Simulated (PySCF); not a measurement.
# BH6NO3Si: core binding energies at several levels of theory, part 2 of 4

PySCF 2.14.0. Atoms count from 0. The steps go on from the part before.

### Step 5. Core-electron binding energies: PBE0, X2C

Job settings and geometry (Å):

```
{"job": {"kind": "xps", "xc": "PBE0"}, "charge": 0, "multiplicity": 1}
N     -2.006401     0.556312     0.414515
Si    -1.172334    -0.771942    -0.281713
O      0.440589    -0.933046     0.180507
B      1.402130     0.030525     0.162810
O      1.080611     1.304975    -0.217126
O      2.688230    -0.257766     0.517252
H     -1.690162     1.491251     0.176320
H     -2.308660     0.512782     1.381271
H     -1.835668    -2.022308     0.173709
H     -1.192365    -0.631606    -1.763671
H      1.851401     1.880553    -0.206870
H      2.778185    -1.187039     0.749880
```

Level: delta-SCF UKS PBE0, pcX-2 on the ionised atom, pcseg-1 elsewhere, spin-free X2C.

What it wrote:

```text
ground state, core basis on atom 0 (N), 149 functions
  cycle   1  E = -598.66365552  |g| = 9.88e-01
  cycle   2  E = -598.51735294  |g| = 1.33e+00
  cycle   3  E = -598.84523085  |g| = 6.20e-02
  cycle   4  E = -598.84556058  |g| = 4.75e-02
  cycle   5  E = -598.84596761  |g| = 6.76e-03
  cycle   6  E = -598.84597566  |g| = 1.32e-03
  cycle   7  E = -598.84597516  |g| = 5.41e-04
  cycle   8  E = -598.84597755  |g| = 1.50e-04
  E(ground) = -598.84598771 Eh
hole in N 1s of atom 0
  cycle   1  E = -583.30388499  |g| = 1.87e+00
  cycle   2  E = -583.04234318  |g| = 1.81e+00
  cycle   3  E = -583.96924192  |g| = 2.68e-01
  cycle   4  E = -583.98598936  |g| = 1.37e-01
  cycle   5  E = -583.99277434  |g| = 2.54e-02
  cycle   6  E = -583.99300075  |g| = 6.76e-03
  cycle   7  E = -583.99301769  |g| = 2.65e-03
  cycle   8  E = -583.99302085  |g| = 6.77e-04
  cycle   9  E = -583.99302182  |g| = 3.88e-04
  E(ion) = -583.99299431 Eh   <S^2> = 0.7601   hole on atom = 1.000   binding energy = 404.171 eV
ground state, core basis on atom 1 (Si), 160 functions
  cycle   1  E = -598.90940187  |g| = 2.12e-01
  cycle   2  E = -598.90951873  |g| = 3.97e-02
  cycle   3  E = -598.90953941  |g| = 3.23e-02
  cycle   4  E = -598.90972006  |g| = 8.47e-03
  cycle   5  E = -598.90973516  |g| = 9.43e-04
  cycle   6  E = -598.90973580  |g| = 2.84e-04
  E(ground) = -598.90989641 Eh
hole in Si 1s of atom 1
  cycle   1  E = -530.03552079  |g| = 4.38e+00
  cycle   2  E = -530.49077932  |g| = 1.87e+00
  cycle   3  E = -530.94052894  |g| = 5.86e-01
  cycle   4  E = -531.07102870  |g| = 2.46e-01
  cycle   5  E = -531.09509151  |g| = 6.17e-02
  cycle   6  E = -531.09677648  |g| = 9.40e-03
  cycle   7  E = -531.09679823  |g| = 5.62e-03
  cycle   8  E = -531.09680903  |g| = 7.34e-04
  cycle   9  E = -531.09680931  |g| = 3.66e-04
  E(ion) = -531.09695890 Eh   <S^2> = 0.7517   hole on atom = 1.000   binding energy = 1845.284 eV
hole in Si 2p of atom 1
  cycle   1  E = -594.64988435  |g| = 1.22e+00
  cycle   2  E = -594.70327069  |g| = 9.15e-01
  cycle   3  E = -594.94284837  |g| = 2.22e-01
  cycle   4  E = -594.96271865  |g| = 7.71e-02
  cycle   5  E = -594.96490823  |g| = 2.19e-02
  cycle   6  E = -594.96512305  |g| = 4.67e-03
  cycle   7  E = -594.96513086  |g| = 1.21e-03
  cycle   8  E = -594.96513131  |g| = 4.05e-04
  E(ion) = -594.96528910 Eh   <S^2> = 0.7520   hole on atom = 1.002   binding energy = 107.338 eV
  2p3/2 = 107.103 eV   2p1/2 = 107.721 eV
ground state, core basis on atom 2 (O), 149 functions
  cycle   1  E = -598.86334028  |g| = 9.26e-02
  cycle   2  E = -598.86314135  |g| = 4.74e-02
  cycle   3  E = -598.86317652  |g| = 4.66e-02
  cycle   4  E = -598.86354969  |g| = 2.67e-03
  cycle   5  E = -598.86354928  |g| = 3.94e-04
  E(ground) = -598.86353350 Eh
hole in O 1s of atom 2
  cycle   1  E = -578.29730992  |g| = 2.24e+00
  cycle   2  E = -578.04444734  |g| = 2.06e+00
  cycle   3  E = -579.06976816  |g| = 3.77e-01
  cycle   4  E = -579.09279908  |g| = 2.53e-01
  cycle   5  E = -579.11876442  |g| = 2.66e-02
  cycle   6  E = -579.11897803  |g| = 1.06e-02
  cycle   7  E = -579.11901714  |g| = 2.46e-03
  cycle   8  E = -579.11902034  |g| = 7.97e-04
  cycle   9  E = -579.11902063  |g| = 4.00e-04
  E(ion) = -579.11887507 Eh   <S^2> = 0.7577   hole on atom = 1.000   binding energy = 537.280 eV
ground state, core basis on atom 3 (B), 149 functions
  cycle   1  E = -598.83413966  |g| = 7.85e-02
  cycle   2  E = -598.83319690  |g| = 9.78e-02
  cycle   3  E = -598.83486129  |g| = 1.50e-02
  cycle   4  E = -598.83489554  |g| = 6.88e-03
  cycle   5  E = -598.83490440  |g| = 9.33e-04
  cycle   6  E = -598.83490329  |g| = 1.06e-04
  E(ground) = -598.83504626 Eh
hole in B 1s of atom 3
  cycle   1  E = -591.18408740  |g| = 1.18e+00
  cycle   2  E = -589.31001011  |g| = 1.83e+00
  cycle   3  E = -591.28955938  |g| = 7.54e-01
  cycle   4  E = -591.53389136  |g| = 2.36e-01
  cycle   5  E = -591.55780585  |g| = 1.20e-01
  cycle   6  E = -591.56327612  |g| = 5.17e-02
  cycle   7  E = -591.56421345  |g| = 1.77e-02
  cycle   8  E = -591.56432797  |g| = 5.49e-03
  cycle   9  E = -591.56434100  |g| = 1.41e-03
  cycle  10  E = -591.56434224  |g| = 8.37e-04
  cycle  11  E = -591.56434278  |g| = 4.92e-04
  E(ion) = -591.56442696 Eh   <S^2> = 0.7633   hole on atom = 1.000   binding energy = 197.844 eV
ground state, core basis on atom 4 (O), 149 functions
  cycle   1  E = -598.86076113  |g| = 9.06e-02
  cycle   2  E = -598.86068714  |g| = 3.15e-02
  cycle   3  E = -598.86062235  |g| = 3.72e-02
  cycle   4  E = -598.86085498  |g| = 1.98e-03
  cycle   5  E = -598.86085574  |g| = 4.47e-04
  E(ground) = -598.86101565 Eh
hole in O 1s of atom 4
  cycle   1  E = -578.27721981  |g| = 2.23e+00
  cycle   2  E = -578.18135001  |g| = 1.94e+00
  cycle   3  E = -579.04433664  |g| = 3.04e-01
  cycle   4  E = -579.05805867  |g| = 1.92e-01
  cycle   5  E = -579.07136648  |g| = 1.99e-02
  cycle   6  E = -579.07145345  |g| = 1.22e-02
  cycle   7  E = -579.07151013  |g| = 2.33e-03
  cycle   8  E = -579.07151283  |g| = 8.55e-04
  cycle   9  E = -579.07151309  |g| = 5.04e-04
  cycle  10  E = -579.07151251  |g| = 1.43e-04
  E(ion) = -579.07163170 Eh   <S^2> = 0.7574   hole on atom = 1.000   binding energy = 538.497 eV
```

It took 41 s on 1 thread of Arm Neoverse V2, shared host; peak memory 0.6 GiB.

Binding energies by hole, beside the orbital energy of the ground state; the difference holds orbital relaxation and, for a density functional, its self-interaction error:

| hole | stands for | environment | ΔSCF (eV; 2p as the shell's mean) | −ε (eV) | ⟨S²⟩ |
| --- | --- | --- | --- | --- | --- |
| N1s on N0 | N0 | nitrogen bonded to Si, 2 H | 404.17 | 391.0 | 0.760 |
| Si1s on Si1 | Si1 | silicon bonded to N, O, 2 H | 1845.28 | 1807.1 | 0.752 |
| Si2p on Si1 | Si1 | silicon bonded to N, O, 2 H | 107.31 | 99.9 | 0.752 |
| O1s on O2 | O2 | oxygen bonded to B, Si | 537.28 | 522.8 | 0.758 |
| B1s on B3 | B3 | boron bonded to 3 O | 197.84 | 186.1 | 0.763 |
| O1s on O4 | O4, O5 | oxygen bonded to B, H | 538.50 | 523.3 | 0.757 |

Each hole run stands for the others of its class of like atoms.

With the spin-orbit splitting: Si1 2p3/2 107.10, 2p1/2 107.72 eV. The table gives each 2p level as the mean over the whole 2p shell (two parts 2p3/2, one part 2p1/2), which differs a little from the single hole in the log.

### Step 6. Core holes by ΔSCF: PBE, X2C

The job, as its differences from that of step 5:

```diff
@@ -1,2 +1,2 @@
-{"job": {"kind": "xps", "xc": "PBE0"}, "charge": 0, "multiplicity": 1}
+{"job": {"kind": "xps", "xc": "PBE"}, "charge": 0, "multiplicity": 1}
 N     -2.006401     0.556312     0.414515
```

With the program's defaults for keys left out, this is: delta-SCF UKS PBE, pcX-2 on the ionised atom, pcseg-1 elsewhere, spin-free X2C.

What it wrote:

```text
ground state, core basis on atom 0 (N), 149 functions
  cycle   1  E = -598.54781053  |g| = 1.18e+00
  cycle   2  E = -597.88646622  |g| = 2.17e+00
  cycle   3  E = -598.80884897  |g| = 1.30e-01
  cycle   4  E = -598.81000839  |g| = 1.18e-01
  cycle   5  E = -598.81253014  |g| = 1.73e-02
  cycle   6  E = -598.81260025  |g| = 7.05e-03
  cycle   7  E = -598.81261037  |g| = 1.40e-03
  cycle   8  E = -598.81261165  |g| = 3.83e-04
  E(ground) = -598.81259359 Eh
hole in N 1s of atom 0
  cycle   1  E = -583.28117926  |g| = 1.88e+00
  cycle   2  E = -580.38048961  |g| = 2.77e+00
  cycle   3  E = -583.60649923  |g| = 9.28e-01
  cycle   4  E = -583.89297184  |g| = 4.69e-01
  cycle   5  E = -583.95925418  |g| = 1.82e-01
  cycle   6  E = -583.96995807  |g| = 8.10e-02
  cycle   7  E = -583.97231494  |g| = 1.67e-02
  cycle   8  E = -583.97241106  |g| = 6.72e-03
  cycle   9  E = -583.97242444  |g| = 3.21e-03
  cycle  10  E = -583.97242764  |g| = 5.58e-04
  cycle  11  E = -583.97242941  |g| = 9.36e-05
  E(ion) = -583.97234837 Eh   <S^2> = 0.7582   hole on atom = 1.000   binding energy = 403.824 eV
ground state, core basis on atom 1 (Si), 160 functions
  cycle   1  E = -598.87608098  |g| = 2.71e-01
  cycle   2  E = -598.87606426  |g| = 6.00e-02
  cycle   3  E = -598.87596804  |g| = 5.48e-02
  cycle   4  E = -598.87646828  |g| = 2.01e-02
  cycle   5  E = -598.87655198  |g| = 2.97e-03
  cycle   6  E = -598.87655520  |g| = 9.76e-04
  cycle   7  E = -598.87655370  |g| = 1.20e-04
  E(ground) = -598.87674134 Eh
hole in Si 1s of atom 1
  cycle   1  E = -530.03760340  |g| = 4.42e+00
  cycle   2  E = -529.69476290  |g| = 2.48e+00
  cycle   3  E = -530.45226312  |g| = 1.13e+00
  cycle   4  E = -531.00785382  |g| = 5.04e-01
  cycle   5  E = -531.07896454  |g| = 2.68e-01
  cycle   6  E = -531.10725443  |g| = 8.11e-02
  cycle   7  E = -531.10951385  |g| = 2.53e-02
  cycle   8  E = -531.10971183  |g| = 1.20e-02
  cycle   9  E = -531.10976769  |g| = 2.51e-03
  cycle  10  E = -531.10976927  |g| = 6.15e-04
  cycle  11  E = -531.10976941  |g| = 3.46e-04
  E(ion) = -531.10993854 Eh   <S^2> = 0.7513   hole on atom = 1.000   binding energy = 1844.029 eV
hole in Si 2p of atom 1
  cycle   1  E = -594.62745627  |g| = 1.23e+00
  cycle   2  E = -594.34076722  |g| = 1.30e+00
  cycle   3  E = -594.86164670  |g| = 4.25e-01
  cycle   4  E = -594.93639646  |g| = 1.62e-01
  cycle   5  E = -594.94527895  |g| = 6.33e-02
  cycle   6  E = -594.94674634  |g| = 2.98e-02
  cycle   7  E = -594.94709276  |g| = 4.35e-03
  cycle   8  E = -594.94709821  |g| = 2.40e-03
  cycle   9  E = -594.94710072  |g| = 6.29e-04
  cycle  10  E = -594.94710085  |g| = 2.36e-04
  E(ion) = -594.94728076 Eh   <S^2> = 0.7514   hole on atom = 1.002   binding energy = 106.926 eV
  2p3/2 = 106.683 eV   2p1/2 = 107.308 eV
ground state, core basis on atom 2 (O), 149 functions
  cycle   1  E = -598.82903798  |g| = 1.17e-01
  cycle   2  E = -598.82802037  |g| = 8.52e-02
  cycle   3  E = -598.82792537  |g| = 9.10e-02
  cycle   4  E = -598.82939306  |g| = 8.16e-03
  cycle   5  E = -598.82941117  |g| = 1.13e-03
  cycle   6  E = -598.82941212  |g| = 5.04e-04
  cycle   7  E = -598.82941312  |g| = 5.47e-05
  E(ground) = -598.82933071 Eh
hole in O 1s of atom 2
  cycle   1  E = -578.27343803  |g| = 2.26e+00
  cycle   2  E = -577.28980998  |g| = 2.55e+00
  cycle   3  E = -578.90976483  |g| = 6.81e-01
  cycle   4  E = -578.95949545  |g| = 5.64e-01
  cycle   5  E = -579.09508049  |g| = 8.59e-02
  cycle   6  E = -579.09701139  |g| = 5.39e-02
  cycle   7  E = -579.09809742  |g| = 7.15e-03
  cycle   8  E = -579.09811224  |g| = 4.02e-03
  cycle   9  E = -579.09811849  |g| = 1.04e-03
  cycle  10  E = -579.09811924  |g| = 1.54e-04
  E(ion) = -579.09787630 Eh   <S^2> = 0.7562   hole on atom = 1.000   binding energy = 536.920 eV
ground state, core basis on atom 3 (B), 149 functions
  cycle   1  E = -598.80035687  |g| = 8.76e-02
  cycle   2  E = -598.79776385  |g| = 1.37e-01
  cycle   3  E = -598.80102651  |g| = 2.88e-02
  cycle   4  E = -598.80113664  |g| = 1.62e-02
  cycle   5  E = -598.80118928  |g| = 2.44e-03
  cycle   6  E = -598.80119155  |g| = 3.19e-04
  E(ground) = -598.80133656 Eh
hole in B 1s of atom 3
  cycle   1  E = -591.16666764  |g| = 1.19e+00
  cycle   2  E = -588.74331698  |g| = 2.15e+00
  cycle   3  E = -591.23420440  |g| = 8.14e-01
  cycle   4  E = -591.51479896  |g| = 2.98e-01
  cycle   5  E = -591.54244652  |g| = 1.81e-01
  cycle   6  E = -591.55138467  |g| = 1.05e-01
  cycle   7  E = -591.55547879  |g| = 2.99e-02
  cycle   8  E = -591.55584904  |g| = 7.38e-03
  cycle   9  E = -591.55587043  |g| = 3.00e-03
  cycle  10  E = -591.55587348  |g| = 1.63e-03
  cycle  11  E = -591.55587456  |g| = 3.90e-04
  E(ion) = -591.55594996 Eh   <S^2> = 0.7639   hole on atom = 1.000   binding energy = 197.157 eV
ground state, core basis on atom 4 (O), 149 functions
  cycle   1  E = -598.82719826  |g| = 1.13e-01
  cycle   2  E = -598.82687244  |g| = 5.13e-02
  cycle   3  E = -598.82634465  |g| = 7.56e-02
  cycle   4  E = -598.82733128  |g| = 6.18e-03
  cycle   5  E = -598.82733958  |g| = 1.37e-03
  cycle   6  E = -598.82734021  |g| = 4.80e-04
  E(ground) = -598.82751615 Eh
hole in O 1s of atom 4
  cycle   1  E = -578.25392121  |g| = 2.24e+00
  cycle   2  E = -575.62063200  |g| = 2.79e+00
  cycle   3  E = -578.50946486  |g| = 1.10e+00
  cycle   4  E = -578.97820644  |g| = 4.27e-01
  cycle   5  E = -579.04231036  |g| = 1.40e-01
  cycle   6  E = -579.04971339  |g| = 5.75e-02
  cycle   7  E = -579.05101934  |g| = 2.19e-02
  cycle   8  E = -579.05118217  |g| = 6.13e-03
  cycle   9  E = -579.05119326  |g| = 3.10e-03
  cycle  10  E = -579.05119682  |g| = 6.89e-04
  cycle  11  E = -579.05119693  |g| = 1.00e-04
  E(ion) = -579.05132297 Eh   <S^2> = 0.7560   hole on atom = 1.000   binding energy = 538.138 eV
```

Wall time 22 s (1 thread of Arm Neoverse V2, shared host); peak memory 0.55 GiB.

The holes in one table. −ε is the ground-state orbital energy:

| hole | stands for | environment | ΔSCF (eV; 2p as the shell's mean) | −ε (eV) | ⟨S²⟩ |
| --- | --- | --- | --- | --- | --- |
| N1s on N0 | N0 | nitrogen bonded to Si, 2 H | 403.82 | 380.2 | 0.758 |
| Si1s on Si1 | Si1 | silicon bonded to N, O, 2 H | 1844.03 | 1783.9 | 0.751 |
| Si2p on Si1 | Si1 | silicon bonded to N, O, 2 H | 106.89 | 94.3 | 0.751 |
| O1s on O2 | O2 | oxygen bonded to B, Si | 536.92 | 510.3 | 0.756 |
| B1s on B3 | B3 | boron bonded to 3 O | 197.16 | 178.4 | 0.764 |
| O1s on O4 | O4, O5 | oxygen bonded to B, H | 538.14 | 510.8 | 0.756 |

Each hole run stands for the others of its class of like atoms.

With the spin-orbit splitting: Si1 2p3/2 106.68, 2p1/2 107.31 eV. The table gives each 2p level as the mean over the whole 2p shell (two parts 2p3/2, one part 2p1/2), which differs a little from the single hole in the log.

### Step 7. X-ray photoelectron lines: HF, X2C

The job, as its differences from that of step 6:

```diff
@@ -1,2 +1,2 @@
-{"job": {"kind": "xps", "xc": "PBE"}, "charge": 0, "multiplicity": 1}
+{"job": {"kind": "xps", "xc": "HF"}, "charge": 0, "multiplicity": 1}
 N     -2.006401     0.556312     0.414515
```

Level: delta-SCF UKS HF, pcX-2 on the ionised atom, pcseg-1 elsewhere, spin-free X2C.

What it wrote:

```text
ground state, core basis on atom 0 (N), 149 functions
  cycle   1  E = -596.94731550  |g| = 7.30e-01
  cycle   2  E = -597.04423140  |g| = 3.56e-01
  cycle   3  E = -597.06736623  |g| = 6.58e-02
  cycle   4  E = -597.06858610  |g| = 1.24e-02
  cycle   5  E = -597.06863142  |g| = 5.25e-03
  cycle   6  E = -597.06863775  |g| = 1.02e-03
  cycle   7  E = -597.06863827  |g| = 2.58e-04
  E(ground) = -597.06863827 Eh
hole in N 1s of atom 0
  cycle   1  E = -581.52383699  |g| = 1.84e+00
  cycle   2  E = -581.95636772  |g| = 9.79e-01
  cycle   3  E = -582.20426535  |g| = 1.02e-01
  cycle   4  E = -582.20779784  |g| = 2.27e-02
  cycle   5  E = -582.20821971  |g| = 1.46e-02
  cycle   6  E = -582.20845518  |g| = 6.20e-03
  cycle   7  E = -582.20851727  |g| = 1.76e-03
  cycle   8  E = -582.20852188  |g| = 6.72e-04
  cycle   9  E = -582.20852228  |g| = 2.40e-04
  E(ion) = -582.20852228 Eh   <S^2> = 0.7747   hole on atom = 1.000   binding energy = 404.364 eV
ground state, core basis on atom 1 (Si), 160 functions
  cycle   1  E = -597.13462637  |g| = 7.79e-02
  cycle   2  E = -597.13498656  |g| = 1.17e-02
  cycle   3  E = -597.13500810  |g| = 4.82e-03
  cycle   4  E = -597.13501303  |g| = 9.94e-04
  cycle   5  E = -597.13501337  |g| = 2.85e-04
  E(ground) = -597.13501337 Eh
hole in Si 1s of atom 1
  cycle   1  E = -528.17044001  |g| = 4.32e+00
  cycle   2  E = -529.10073525  |g| = 9.96e-01
  cycle   3  E = -529.19661197  |g| = 1.06e-01
  cycle   4  E = -529.19985955  |g| = 3.75e-02
  cycle   5  E = -529.20043620  |g| = 7.64e-03
  cycle   6  E = -529.20048220  |g| = 3.29e-03
  cycle   7  E = -529.20049646  |g| = 1.60e-03
  cycle   8  E = -529.20050107  |g| = 8.49e-04
  cycle   9  E = -529.20050251  |g| = 3.40e-04
  E(ion) = -529.20050251 Eh   <S^2> = 0.7539   hole on atom = 1.000   binding energy = 1848.592 eV
hole in Si 2p of atom 1
  cycle   1  E = -592.88778118  |g| = 1.21e+00
  cycle   2  E = -593.16126753  |g| = 3.98e-01
  cycle   3  E = -593.19147712  |g| = 4.46e-02
  cycle   4  E = -593.19226215  |g| = 2.00e-02
  cycle   5  E = -593.19248824  |g| = 6.88e-03
  cycle   6  E = -593.19254943  |g| = 3.65e-03
  cycle   7  E = -593.19257639  |g| = 1.74e-03
  cycle   8  E = -593.19258257  |g| = 7.94e-04
  cycle   9  E = -593.19258380  |g| = 2.90e-04
  E(ion) = -593.19258380 Eh   <S^2> = 0.7589   hole on atom = 1.002   binding energy = 107.279 eV
  2p3/2 = 107.089 eV   2p1/2 = 107.684 eV
ground state, core basis on atom 2 (O), 149 functions
  cycle   1  E = -597.08944801  |g| = 3.83e-02
  cycle   2  E = -597.08958999  |g| = 8.67e-03
  cycle   3  E = -597.08960134  |g| = 5.00e-03
  cycle   4  E = -597.08960557  |g| = 5.49e-04
  cycle   5  E = -597.08960573  |g| = 1.79e-04
  E(ground) = -597.08960573 Eh
hole in O 1s of atom 2
  cycle   1  E = -576.52608876  |g| = 2.21e+00
  cycle   2  E = -577.06012999  |g| = 1.14e+00
  cycle   3  E = -577.33475248  |g| = 1.04e-01
  cycle   4  E = -577.33774745  |g| = 2.71e-02
  cycle   5  E = -577.33810525  |g| = 1.34e-02
  cycle   6  E = -577.33826187  |g| = 4.31e-03
  cycle   7  E = -577.33828160  |g| = 1.10e-03
  cycle   8  E = -577.33828291  |g| = 4.55e-04
  E(ion) = -577.33828291 Eh   <S^2> = 0.7668   hole on atom = 1.000   binding energy = 537.461 eV
ground state, core basis on atom 3 (B), 149 functions
  cycle   1  E = -597.05795256  |g| = 5.38e-02
  cycle   2  E = -597.05830379  |g| = 3.07e-02
  cycle   3  E = -597.05846214  |g| = 4.14e-03
  cycle   4  E = -597.05846599  |g| = 8.85e-04
  cycle   5  E = -597.05846618  |g| = 2.93e-04
  E(ground) = -597.05846618 Eh
hole in B 1s of atom 3
  cycle   1  E = -589.38898387  |g| = 1.16e+00
  cycle   2  E = -589.66306936  |g| = 4.75e-01
  cycle   3  E = -589.74036548  |g| = 1.42e-01
  cycle   4  E = -589.74755635  |g| = 3.01e-02
  cycle   5  E = -589.74807376  |g| = 1.20e-02
  cycle   6  E = -589.74828260  |g| = 6.16e-03
  cycle   7  E = -589.74835350  |g| = 3.33e-03
  cycle   8  E = -589.74837043  |g| = 1.43e-03
  cycle   9  E = -589.74837484  |g| = 4.77e-04
  E(ion) = -589.74837484 Eh   <S^2> = 0.7698   hole on atom = 1.000   binding energy = 198.918 eV
ground state, core basis on atom 4 (O), 149 functions
  cycle   1  E = -597.08457707  |g| = 3.42e-02
  cycle   2  E = -597.08465880  |g| = 7.21e-03
  cycle   3  E = -597.08466540  |g| = 4.06e-03
  cycle   4  E = -597.08466816  |g| = 3.45e-04
  E(ground) = -597.08466816 Eh
hole in O 1s of atom 4
  cycle   1  E = -576.49963739  |g| = 2.20e+00
  cycle   2  E = -577.03548909  |g| = 1.10e+00
  cycle   3  E = -577.28282003  |g| = 1.00e-01
  cycle   4  E = -577.28557553  |g| = 2.56e-02
  cycle   5  E = -577.28591250  |g| = 1.38e-02
  cycle   6  E = -577.28608210  |g| = 4.90e-03
  cycle   7  E = -577.28610883  |g| = 1.57e-03
  cycle   8  E = -577.28611121  |g| = 7.03e-04
  cycle   9  E = -577.28611162  |g| = 2.38e-04
  E(ion) = -577.28611162 Eh   <S^2> = 0.7668   hole on atom = 1.000   binding energy = 538.746 eV
```

Run time: 25 s. Hardware: 1 thread of Arm Neoverse V2, shared host; peak memory 0.59 GiB.

The holes in one table. −ε is the ground-state orbital energy:

| hole | stands for | environment | ΔSCF (eV; 2p as the shell's mean) | −ε (eV) | ⟨S²⟩ |
| --- | --- | --- | --- | --- | --- |
| N1s on N0 | N0 | nitrogen bonded to Si, 2 H | 404.36 | 423.0 | 0.775 |
| Si1s on Si1 | Si1 | silicon bonded to N, O, 2 H | 1848.59 | 1876.6 | 0.754 |
| Si2p on Si1 | Si1 | silicon bonded to N, O, 2 H | 107.29 | 115.6 | 0.759 |
| O1s on O2 | O2 | oxygen bonded to B, Si | 537.46 | 559.6 | 0.767 |
| B1s on B3 | B3 | boron bonded to 3 O | 198.92 | 208.7 | 0.770 |
| O1s on O4 | O4, O5 | oxygen bonded to B, H | 538.75 | 560.1 | 0.767 |

Each hole run stands for the others of its class of like atoms.

With the spin-orbit splitting: Si1 2p3/2 107.09, 2p1/2 107.68 eV. The table gives each 2p level as the mean over the whole 2p shell (two parts 2p3/2, one part 2p1/2), which differs a little from the single hole in the log.

(Part 2 of 4 ends here.)
